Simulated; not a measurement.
# GeMo2: a closer look at a trial structure

The task, for GeMo2: compute bands, density of states and charges.

Program: an electronic-structure code. Level of theory: DFT PBE, scalar-relativistic, plane waves, PAW. These are calculated values, not measurements.

1 further run of the same task is left out (set aside as unsound or not needed).

## Step 1: Starting point

The structure is tetragonal, space group P4/mmm (No. 123). The conventional cell has a = 3.562 Å, b = 3.562 Å, c = 4.959 Å, α = 90.00°, β = 90.00°, γ = 90.00°. Ge (site symmetry 4/mmm) is surrounded by 2 Mo at 2.48 Å. Around Mo (site symmetry 4/mmm) lie 4 Mo at 2.52 Å. Around Mo (site symmetry 4/mmm) lie 2 Ge at 2.48 Å and 4 Mo at 2.52 Å.

As a file:

```
Ge Mo
1.0
     3.56220    0.00000    0.00000
     0.00000    3.56220    0.00000
     0.00000    0.00000    4.95880
Ge Mo
1 2
Direct
  0.50000 0.50000 0.00000
  0.00000 0.00000 0.50000
  0.50000 0.50000 0.50000
```

The cell was relaxed beforehand at this level, from a generated guess; it is a trial structure. At a tolerance of 0.05 Å it has space group P4/mmm (No. 123); it has 20.97 Å³/atom, an uncorrected energy of +1.11 eV/atom over the elements.

## Step 2: Static run: bands, density of states and charges

Contents of input.yaml:

```yaml
crystal:
  lattice:
    - [3.5621953533, 0.0, 0.0]
    - [0.0, 3.5621953533, 0.0]
    - [0.0, 0.0, 4.9588032858]
  atoms:
    - { symbol: Ge, position: [0.5, 0.5, 0.0] }
    - { symbol: Mo, position: [0.0, 0.0, 0.5] }
    - { symbol: Mo, position: [0.5, 0.5, 0.5] }
basis:
  ecutwfc: 420
kpoints:
  mp_grid: { grid: [14, 14, 10] }
  band_path:
    path:
      - [[0.0, 0.0, 0.0], [0.0, 0.5, 0.0], [0.5, 0.5, 0.0], [0.0, 0.0, 0.0], [0.0, 0.0, 0.5], [0.0, 0.5, 0.5], [0.5, 0.5, 0.5], [0.0, 0.0, 0.5]]
      - [[0.0, 0.5, 0.0], [0.0, 0.5, 0.5]]
      - [[0.5, 0.5, 0.0], [0.5, 0.5, 0.5]]
    npoints: 14
hamiltonian:
  xc: pbe
scf:
  occupations: { method: gaussian, width: 0.1 }
  n_extra_bands: 7
output:
  forces: true
  stress: true
  eigenvalues: true
  populations: true
  dos: { projected: true, de: 0.02, nscf_kmesh: { grid: [17, 17, 12] } }
  bader: true
  write_density: true
  write_potential: true
  elf: true
  volumetric_format: npy
checkpoint:
  read: start.run
  write: ck
  compress: false
  write_wavefunctions: false
  write_every: 100000
```

On the command line:

```console
$ dft run input.yaml --threads 1 --pin off --max-ram 2560MiB --backend cpu --events-out ev --progress --plain --runs-dir out
```

Output:

```text
Warning: checkpoint.read: spin treatment differs: saved collinear, current unpolarized; the saved charge density seeds this run and the saved magnetisation is not carried: this deck is unpolarised; the saved density holds an absolute magnetisation of 2.2e-5 μB; saved orbitals and DFT+U occupations are not carried; the saved PAW projector densities are carried summed over spin
Warning: RAYON_NUM_THREADS=1 ignored (pool sized by the plan → 1); use --threads N
scf.n_extra_bands = 7 over 21 filled bands (N_el = 42.0): the run solves 28 bands
Engine: dft, aarch64-unknown-linux-gnu
Pseudopotentials: kind: paw
Pseudopotential: Ge, paw, valence charge 14, recommended cutoff 420 eV (normal), Ge.paw
Pseudopotential: Mo, paw, valence charge 14, recommended cutoff 420 eV (normal), Mo.paw
Functional definition: PBE
  parameter kappa = 0.804
  parameter beta = 0.06672455060314922
  exchange = pbe_x(kappa = kappa, mu = beta*pi^2/3)
  correlation = pbe_c(beta = beta)
Crystal: 3 atoms, lattice volume = 62.923 Å³
Basis set: ecut = 420 eV, 1229 PW (Γ), exchange–correlation on 48×48×72 points (8 copies of the dense FFT grid, shifted against one another)
Bands: 28, of which v1, the nominal top of the filled ones, is band 21 counted from 1 (20 counted from 0)
Symmetry: 16 space group operations
Space group: P4/mmm (ITA 123), of the structure as read, at distance tolerance 4.0e-5 Å
k-points: 216 of 1960
Non-local potential: Ge, projectors of the file, l = 0: 2, l = 1: 2, l = 2: 3, l = 3: 1
Non-local potential: Mo, projectors of the file, l = 0: 3, l = 1: 2, l = 2: 2, l = 3: 1
PAW form: soft (Blöchl's): semilocal exchange-correlation on the pseudo side does not see the compensation charge
PAW one-centre angular grid: Ge, 590 points (default); XC on 64 Gauss nodes
PAW one-centre angular grid: Mo, 590 points (default); XC on 64 Gauss nodes
Initial density: read from a saved state, or passed on in memory by an earlier SCF of this step, an earlier step, the calling program or the single point that the run made first
Initial wavefunctions: pseudopotential atomic-orbital guess
Functional: x = pbe(κ = 0.804, μ = 0.2195149727645171), c = pbe(β = 0.06672455060314922)
iter 1 solved again at ethr=7.18e-8 eV; its pass at ethr=3.10e-3 eV (dr2=3.01e-5 eV) is discarded
SCF iter   1: F=—  HF=-14203.702760 eV  |F-HF|=—  |Δ(HF+E_count)|=         —  Δρ=1.07e-6  dr2=4.32e-10  ethr=7.18e-8  ⟨swp⟩=3.1  Hψ=39882  notcnv=0
eigensolver tolerance schedule: the retry pair's looser diagonalisation over-reported the residual by 69715.64 of it (diagonalisation noise at an unbounded share of the residual, at the tolerance the schedule requests for it); recorded, not acted on — ethr = c·dr2/N_el stays at c = 1.0e-1
preconditioner: auto → Kerker (q_TF=auto, 2.551 Å⁻¹)  [metal: Δε(μ)=0.008 eV  Ē_g=5.506 eV  σ=0.100 eV  W_gap=0.04  n_scr=20 (ndim 8)  ℏωp=18.7 eV  f_vac=0.000  D(μ)=3.45/eV (n_scr^D=36)]
iter 2 did not close the SCF: its close was put off for the readings that it lacked (scf_convergence_deferred on its scf_iter line)
SCF iter   2: F=-14203.702847 eV  HF=-14203.702847 eV  |F-HF|=8.91e-11  |Δ(HF+E_count)|=   8.77e-5  Δρ=5.59e-7  dr2=9.53e-11  ethr=1.03e-12  ⟨swp⟩=4.3  Hψ=16097  notcnv=0
iter 3 did not close the SCF: its close was put off for the readings that it lacked (scf_convergence_deferred on its scf_iter line)
SCF iter   3: F=-14203.702847 eV  HF=-14203.702847 eV  |F-HF|=3.27e-11  |Δ(HF+E_count)|=  1.46e-11  Δρ=3.58e-7  dr2=4.54e-11  ethr=1.00e-12  ⟨swp⟩=1.0  Hψ=6048  notcnv=0
iter 4 did not close the SCF: its close was put off for the readings that it lacked (scf_convergence_deferred on its scf_iter line)
SCF iter   4: F=-14203.702847 eV  HF=-14203.702847 eV  |F-HF|=7.28e-12  |Δ(HF+E_count)|=    0.00e0  Δρ=2.19e-7  dr2=1.66e-11  ethr=1.00e-12  ⟨swp⟩=1.0  Hψ=6048  notcnv=0
iter 5 did not close the SCF: its close was put off for the readings that it lacked (scf_convergence_deferred on its scf_iter line)
SCF iter   5: F=-14203.702847 eV  HF=-14203.702847 eV  |F-HF|=0.00e0  |Δ(HF+E_count)|=  3.64e-12  Δρ=1.06e-7  dr2=4.47e-12  ethr=1.00e-12  ⟨swp⟩=1.0  Hψ=6048  notcnv=0
SCF iter   6: F=-14203.702847 eV  HF=-14203.702847 eV  |F-HF|=1.82e-12  |Δ(HF+E_count)|=  1.82e-12  Δρ=5.51e-8  dr2=1.29e-12  ethr=1.00e-12  ⟨swp⟩=3.0  Hψ=20000  notcnv=0
SCF 1 converged in 6 iterations: F = -14203.702847 eV  dr2 = 1.29e-12
NSCF: frozen V_eff on 129 k-points
NSCF: frozen V_eff on 315 k-points
SCF converged after 6 iterations
Free energy (F): -14203.702847 eV
Harris-Foulkes:  -14203.702847 eV  (|F-HF|=1.82e-12)
Internal energy: -14203.685584 eV  (E = F + TS)
E sigma→0 (E₀):  -14203.694216 eV
Entropy (-TS):   -0.017263 eV (-5.754 meV/atom)
Fermi energy:    12.898844 eV
--- Per-component energies (eV) ---
  E_band       = -415.746260
  E_kinetic    = 992.909704
  E_local      = -4759.965568  (includes V_loc(G=0)·N_el)
  E_nonlocal   = 706.318658
  E_hartree    = 1880.772056
  E_xc         = -439.838134
  E_vxc        = -518.866297  (∫ρ·V_xc dr)
  E_paw        = -8421.152909  (= ΣΔE_a)
  E_vpaw       = -597.687228  (= ΣTr[D̂ρ^β])
  E_aug_tail   = 0.000403  (compensation charges beyond the density's cutoff)
  E_ewald      = -4162.729795
  E_smearing   = -0.017263  (= −TS)
  E_closure    = 0.000000  (closes the sum)
  Σ components = -14203.702847   (vs F -14203.702847, Δ=0.00e0)
--- Forces (eV/Å), atoms counted from 1 ---
  atom   1  Ge     0.00000000     0.00000000     0.00000000
  atom   2  Mo    -0.00000000     0.00000000     0.00000000
  atom   3  Mo     0.00000000     0.00000000     0.00000000
  max |Σ_I F_I| component: 9.78e-29 eV/Å
--- Stress (GPa, compression-positive) ---
       -0.015351       0.000000       0.000000
        0.000000      -0.015351       0.000000
        0.000000       0.000000       0.014794
  P = ⅓ Tr σ = -0.0053 GPa (-0.053 kbar)
--- Band table (eV; the first three rows and the last of 216) ---
  k-point 0: bands = ["-48.1618", "-47.4908", "-22.7483", "-22.7483", "-22.2866", "-21.7027", "-21.1221", "-21.1221", "-11.8345", "-11.8174", "-11.7372", "-11.7164", "-11.7164", "3.1815", "7.8459", "8.4411", "8.8638", "11.1364", "11.1364", "11.2124", "13.2724", "15.1248", "15.1248", "15.4056", "15.4056", "15.6090", "17.5603", "20.0420"]
  k-point 1: bands = ["-48.1618", "-47.4908", "-22.7484", "-22.7484", "-22.2870", "-21.7040", "-21.1221", "-21.1221", "-11.8345", "-11.8174", "-11.7337", "-11.7161", "-11.7161", "3.2469", "7.8481", "8.4099", "8.8640", "10.8605", "11.0782", "11.0782", "13.3278", "15.1651", "15.1651", "15.5220", "15.5220", "16.0496", "17.5604", "20.0420"]
  k-point 2: bands = ["-48.1618", "-47.4907", "-22.7484", "-22.7484", "-22.2881", "-21.7072", "-21.1221", "-21.1221", "-11.8345", "-11.8174", "-11.7244", "-11.7154", "-11.7154", "3.4329", "7.8541", "8.2920", "8.8646", "10.1546", "10.9382", "10.9382", "13.4735", "15.1915", "15.1915", "15.9212", "15.9212", "16.9971", "17.5606", "19.8823"]
  k-point 215: bands = ["-48.0244", "-47.6180", "-23.0190", "-23.0190", "-22.1694", "-21.8161", "-20.9500", "-20.9500", "-11.8265", "-11.8107", "-11.7179", "-11.7179", "-11.6917", "6.2797", "8.5099", "8.5099", "9.8247", "10.0108", "10.0287", "13.4731", "13.9684", "14.1719", "14.2803", "14.2803", "14.9588", "14.9588", "15.7275", "16.0948"]
--- Löwdin populations: 3 sites ---
  site symbol       q [e]
     0     Ge     14.0452
     1     Mo     13.8070
     2     Mo     14.0336
  spilling = 0.002719 (of n_electrons = 42.000000)
--- Bader charges: 3 sites ---
  site symbol  charge [e]  shift [e]
     0     Ge     -0.0635     0.0001
     1     Mo      0.1417     0.0000
     2     Mo     -0.0781     0.0001
  estimated error of the sums over rays = 8.0e-4 e
```

Wall time 55 s (1 thread of Arm Neoverse V2, shared host); peak memory 0.61 GiB.

start.run is the saved state of the run that this one goes on from.

Site by site:

```tsv
atom	Löwdin electrons	Bader charge (e)	Bader volume (Å³)
Ge1	14.05	-0.06	23.9
Mo2	13.81	+0.14	21.0
Mo3	14.03	-0.08	18.0
```

From bands.tsv, the levels nearest the Fermi level at the path's corners, in eV from the Fermi level:

| point | band 18 | band 19 | band 20 | band 21 | band 22 | band 23 | band 24 | band 25 |
| --- | --- | --- | --- | --- | --- | --- | --- | --- |
| Γ | -1.76 | -1.76 | -1.69 | 0.37 | 2.23 | 2.23 | 2.51 | 2.51 |
| X | -1.67 | -1.49 | -0.47 | -0.21 | -0.02 | 0.07 | 1.01 | 1.26 |
| M | -2.88 | -1.81 | -1.81 | -0.52 | 0.89 | 1.07 | 1.27 | 3.12 |
| Γ | -1.76 | -1.76 | -1.69 | 0.37 | 2.23 | 2.23 | 2.51 | 2.51 |
| Z | -3.71 | -2.27 | -2.27 | 1.04 | 2.28 | 2.28 | 4.47 | 4.47 |
| R | -1.83 | -0.67 | -0.48 | -0.37 | -0.19 | -0.10 | -0.02 | 1.45 |
| A | -2.89 | -2.87 | 0.57 | 1.07 | 1.27 | 1.38 | 1.38 | 2.06 |
| Z | -3.71 | -2.27 | -2.27 | 1.04 | 2.28 | 2.28 | 4.47 | 4.47 |
| X | -1.67 | -1.49 | -0.47 | -0.21 | -0.02 | 0.07 | 1.01 | 1.26 |
| R | -1.83 | -0.67 | -0.48 | -0.37 | -0.19 | -0.10 | -0.02 | 1.45 |
| M | -2.88 | -1.81 | -1.81 | -0.52 | 0.89 | 1.07 | 1.27 | 3.12 |
| A | -2.89 | -2.87 | 0.57 | 1.07 | 1.27 | 1.38 | 1.38 | 2.06 |

States per cell in windows of 1 eV, from dos.tsv and pdos.tsv (zero at the Fermi level):

| from | to | total | Ge 4p | Mo 5s | Mo 4d |
| --- | --- | --- | --- | --- | --- |
| -8 | -7 | 0.56 | 0.02 | 0.03 | 0.07 |
| -7 | -6 | 0.03 | 0.00 | 0.00 | 0.00 |
| -6 | -5 | 0.05 | 0.01 | 0.02 | 0.02 |
| -5 | -4 | 1.06 | 0.15 | 0.16 | 0.71 |
| -4 | -3 | 3.71 | 0.79 | 0.29 | 2.53 |
| -3 | -2 | 3.96 | 0.56 | 0.21 | 3.06 |
| -2 | -1 | 2.52 | 0.46 | 0.11 | 1.85 |
| -1 | 0 | 2.69 | 0.30 | 0.14 | 2.14 |
| 0 | 1 | 2.98 | 0.48 | 0.14 | 2.23 |
| 1 | 2 | 3.08 | 0.72 | 0.08 | 2.18 |

The solved bands begin to run out at 2.9 eV, so nothing above is shown.

Below -8 eV lie 27 or so more states.

Density in a lattice plane of the grid's cell (edges 3.56 and 4.96 Å, at 0.500 of the third edge), which holds Ge and Mo.

Values in e/Å³, 12 rows by 8 columns:
```
 0.07  0.12  0.38  2.30  9.46  2.30  0.38  0.12
 0.08  0.11  0.26  0.55  0.81  0.55  0.26  0.11
 0.10  0.13  0.22  0.39  0.50  0.39  0.22  0.13
 0.14  0.17  0.31  0.94  1.68  0.94  0.31  0.17
 0.21  0.25  0.74  3.66  5.75  3.66  0.74  0.25
 0.23  0.29  1.13  5.33  6.45  5.33  1.13  0.29
 0.21  0.25  0.74  3.66  5.75  3.66  0.74  0.25
 0.14  0.17  0.31  0.94  1.68  0.94  0.31  0.17
 0.10  0.13  0.22  0.39  0.50  0.39  0.22  0.13
 0.08  0.11  0.26  0.55  0.81  0.55  0.26  0.11
 0.07  0.12  0.38  2.30  9.46  2.30  0.38  0.12
 0.09  0.14  0.51  8.19 56.38  8.19  0.51  0.14
```
Columns run along the first of these edges and rows up along the second, over one cell in 8 and 12 even steps from the bottom left corner. Atoms in the plane (fractional): Ge at (0.50, 0.00), Mo at (0.50, 0.50).

ELF in the same plane.

Ten even steps from ' ' (0.01) to '@' (0.75):
```
....--======--..      ..--======--..
....--++++++++--::::::--++++++++--..
..::--++********++++++********++--::
::::--==**##################**==--::
------========++++++++++========----
====------::::--======--::::------==
++====--::::==**##%%##**==::::--====
**++==::::--##@@@@@@@@@@##--::::==++
**++==::::++%%@@%%**%%@@%%++::::==++
****==::--**@@@@**--**@@@@**--::==**
**++==::::++%%@@%%**%%@@%%++::::==++
**++==::::--##@@@@@@@@@@##--::::==++
++====--::::==**##%%##**==::::--====
====------::::--======--::::------==
------========++++++++++========----
::::--==**##################**==--::
..::--++********++++++********++--::
....--++++++++--::::::--++++++++--..
....--======--..      ..--======--..
....--======::    ==    ::======--..
```
Columns run along the first of these edges and rows up along the second, over one cell in 18 and 20 even steps from the bottom left corner. Atoms in the plane (fractional): Ge at (0.50, 0.00), Mo at (0.50, 0.50).

Both are smooth fields of the valence electrons: close to the nuclei they are not physical.

Maxima of ELF outside the ion cores: 0.56 beside Ge, off the lines to its neighbours, 1.2 Å from Ge; 0.51 between the atoms, 1.8 Å from Mo.

## Step 3: Changed: symmetry.detect false, dr2_threshold 1.0e-06

Contents of input.yaml:

```yaml
crystal:
  lattice:
    - [3.5621953533, 0.0, 0.0]
    - [0.0, 3.5621953533, 0.0]
    - [0.0, 0.0, 4.9588032858]
  atoms:
    - { symbol: Ge, position: [0.5, 0.5, 0.0] }
    - { symbol: Mo, position: [0.0, 0.0, 0.5] }
    - { symbol: Mo, position: [0.5, 0.5, 0.5] }
  symmetry: { detect: false }
basis:
  ecutwfc: 420
kpoints:
  mp_grid: { grid: [14, 14, 10] }
hamiltonian:
  xc: pbe
scf:
  occupations: { method: gaussian, width: 0.1 }
  convergence: { dr2_threshold: 1.0e-06 }
output:
  forces: true
  eigenvalues: true
  stress: true
```

On the command line:

```console
$ dft run input.yaml --threads 1 --pin off --max-ram 2560MiB --backend cpu --events-out ev --progress --plain --runs-dir out
```

Output (excerpt; [...] marks lines left out):

```text
Warning: scf.convergence.dr2_threshold = 1e-6 eV is looser than this run's default, which is 1e-7 eV or tighter. The error in the forces grows as the threshold's square root, so leave the key out unless less accurate forces are enough
Warning: output.stress: scf.convergence.dr2_threshold = 1e-6 eV is looser than the 3e-10 eV advised for a printed stress (1e-10 eV for each atom of the cell: 3). What an SCF threshold leaves in a stress goes as its square root, and in the free energy as the threshold itself, and one [...]
Warning: RAYON_NUM_THREADS=1 ignored (pool sized by the plan → 1); use --threads N
[...]
[... 4 set-up lines as earlier in the session ...]
[...]
Crystal: 3 atoms, lattice volume = 62.923 Å³
Basis set: ecut = 420 eV, 1229 PW (Γ), exchange–correlation on 48×48×72 points (8 copies of the dense FFT grid, shifted against one another)
Bands: 26, of which v1, the nominal top of the filled ones, is band 21 counted from 1 (20 counted from 0)
Symmetry: 1 space group operations
k-points: 984 of 1960 (time reversal used)
[...]
SCF iter   1: F=—  HF=-14203.719832 eV  |F-HF|=—  |Δ(HF+E_count)|=         —  Δρ=9.54e-3  dr2=1.05e-1  ethr=1.77e-3  ⟨swp⟩=5.4  Hψ=98048  notcnv=0
[...]
SCF iter   7: F=-14203.702847 eV  HF=-14203.702847 eV  |F-HF|=1.76e-9  |Δ(HF+E_count)|=   4.53e-8  Δρ=1.03e-5  dr2=1.22e-7  ethr=2.38e-9  ⟨swp⟩=5.7  Hψ=85680  notcnv=0
the search or the solves at the SCF's close seem to have found levels that the self-consistency loop had missed (the run counts 2). By its estimate they hold under 1e-12 electrons; where the run keeps them, the occupations were computed again with them
[...]
SCF converged after 7 iterations
Free energy (F): -14203.702847 eV
[...]
E sigma→0 (E₀):  -14203.694215 eV
Entropy (-TS):   -0.017264 eV (-5.755 meV/atom)
Fermi energy:    12.898745 eV
[...]
--- Forces (eV/Å), atoms counted from 1 ---
  atom   1  Ge    -0.00000000     0.00000000    -0.00000000
  atom   2  Mo     0.00000001    -0.00000001    -0.00000000
  atom   3  Mo     0.00000000     0.00000001     0.00000000
[...]
--- Stress (GPa, compression-positive) ---
       -0.015723       0.000000       0.000000
        0.000000      -0.015723      -0.000000
        0.000000      -0.000000       0.014928
  P = ⅓ Tr σ = -0.0055 GPa (-0.055 kbar)
--- Band table (eV; the first three rows and the last of 984) ---
[... band rows left out ...]
[...]
```

Run time: 2.3 min. Hardware: 1 thread of Arm Neoverse V2, shared host; peak memory 1.5 GiB.

```tsv
run	ending	energy change	pressure (GPa)	gap (eV)	force (eV/Å)	cycles	time
step 2	converged	0	0.0	0.00	0.00	-	55 s
variant	converged	0.0 meV/atom	0.0	0.00	0.00	7	2.3 min
```

The changed use of symmetry and convergence setting doesn't alter the result here (within 0.5 meV/atom).

## Step 4: What came out

| quantity | value |
| --- | --- |
| gap | none (metal) |
| states at the Fermi level | 2.87 per eV per cell |
| Bader charges | Ge -0.06, Mo -0.08 to +0.14 e |

In words: There is no gap at this level. Of the projected weight within 0.25 eV of the Fermi level, the largest part is Mo 4d (79 %). Bader charges reach 0.1 e, so charge transfer in this metal is small.
